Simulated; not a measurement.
This script for the interaction energy of a dimer with the counterpoise correction of B₂H₂O, SMILES B1BO1 with the program's Python interface holds a mistake.

The script, `dimer_b2h2o.py`:
```python
# -*- coding: utf-8 -*-
import logging
import sys

import dft

logging.basicConfig(stream=sys.stdout, format="[%(levelname)s] %(message)s")
logger = logging.getLogger("b2h2o")
logger.setLevel(logging.INFO)

config = {
    "basis": "def2-SVPD",
    "functional": "b3lyp",
}

FIRST = [
    ("B", (-0.7671, -0.3785, -0.0876)),
    ("B", (0.6356, 0.3448, 0.4709)),
    ("O", (0.2273, -1.0422, 0.5387)),
    ("H", (-1.4582, -0.1303, -1.0218)),
    ("H", (1.3624, 1.2062, 0.0998)),
]
SECOND = [
    ("B", (-3.0048, -2.1167, -2.0313)),
    ("B", (-4.0311, -3.2743, -2.671)),
    ("O", (-4.2118, -1.8418, -2.5691)),
    ("H", (-1.8187, -2.0575, -1.991)),
    ("H", (-3.9108, -4.2731, -3.3001)),
]

def energy(atoms, ghosts=()):
    molecule = dft.Crystal.molecule()
    for symbol, xyz in atoms:
        molecule = molecule.atom(symbol, xyz)
    calc = (
        molecule
        .basis(gaussian=config["basis"])
        .functional(config["functional"])
    )
    deck = calc.input()
    if ghosts:
        deck = deck.set(dft.key.basis.gaussian.ghost_atoms, [{"symbol": s, "position_ang": list(xyz)} for s, xyz in ghosts])
    return dft.Session.from_dict(deck).plan().execute().report["free_energy_ev"]


def main():
    both = energy(FIRST + SECOND)
    alone = energy(FIRST) + energy(SECOND)
    ghosted = energy(FIRST, SECOND) + energy(SECOND, FIRST)
    logger.info(f"dimer {both:.6f} eV")
    logger.info(f"interaction, uncorrected   {(both - alone):8.3f} eV")
    logger.info(f"interaction, counterpoise  {(both - ghosted):8.3f} eV")
    logger.info(f"basis-set superposition    {(alone - ghosted):8.3f} eV")


if __name__ == "__main__":
    main()
```

```console
$ python dimer_b2h2o.py
Traceback (most recent call last):
  File "dimer_b2h2o.py", line 57, in <module>
    main()
    ~~~~^^
  File "dimer_b2h2o.py", line 47, in main
    both = energy(FIRST + SECOND)
  File "dimer_b2h2o.py", line 37, in energy
    .basis(gaussian=config["basis"])
     ^^^^^
AttributeError: 'Crystal' object has no attribute 'basis'
```

Find the fault and give the corrected script.

The fault: settings are called on the crystal, without .calculation(). Mended:

```diff
--- before
+++ after
@@ -35,3 +35,3 @@
     calc = (
-        molecule
+        molecule.calculation()
         .basis(gaussian=config["basis"])
```

After the fix:

```console
$ python dimer_b2h2o.py
[INFO] dimer -6855.780704 eV
[INFO] interaction, uncorrected      0.177 eV
[INFO] interaction, counterpoise     0.204 eV
[INFO] basis-set superposition       0.027 eV
```

What to keep in mind:
- Total energies depend on the basis set; only differences at equal settings carry meaning.
- The dimer is a generated trial pose of unrelaxed monomers, not a minimum, so the figure is no binding energy, and the basis set is small.
- b3lyp holds the VWN-RPA fit, as in Gaussian; the form of ORCA and Turbomole is b3lyp5.
- This level lacks the dispersion part of the attraction (electrostatics and induction are there), which can decide the sign where the interaction is weak.
- It ran for 19 s on 1 thread of Arm Neoverse V1, on a shared host, peak memory 0.29 GiB.
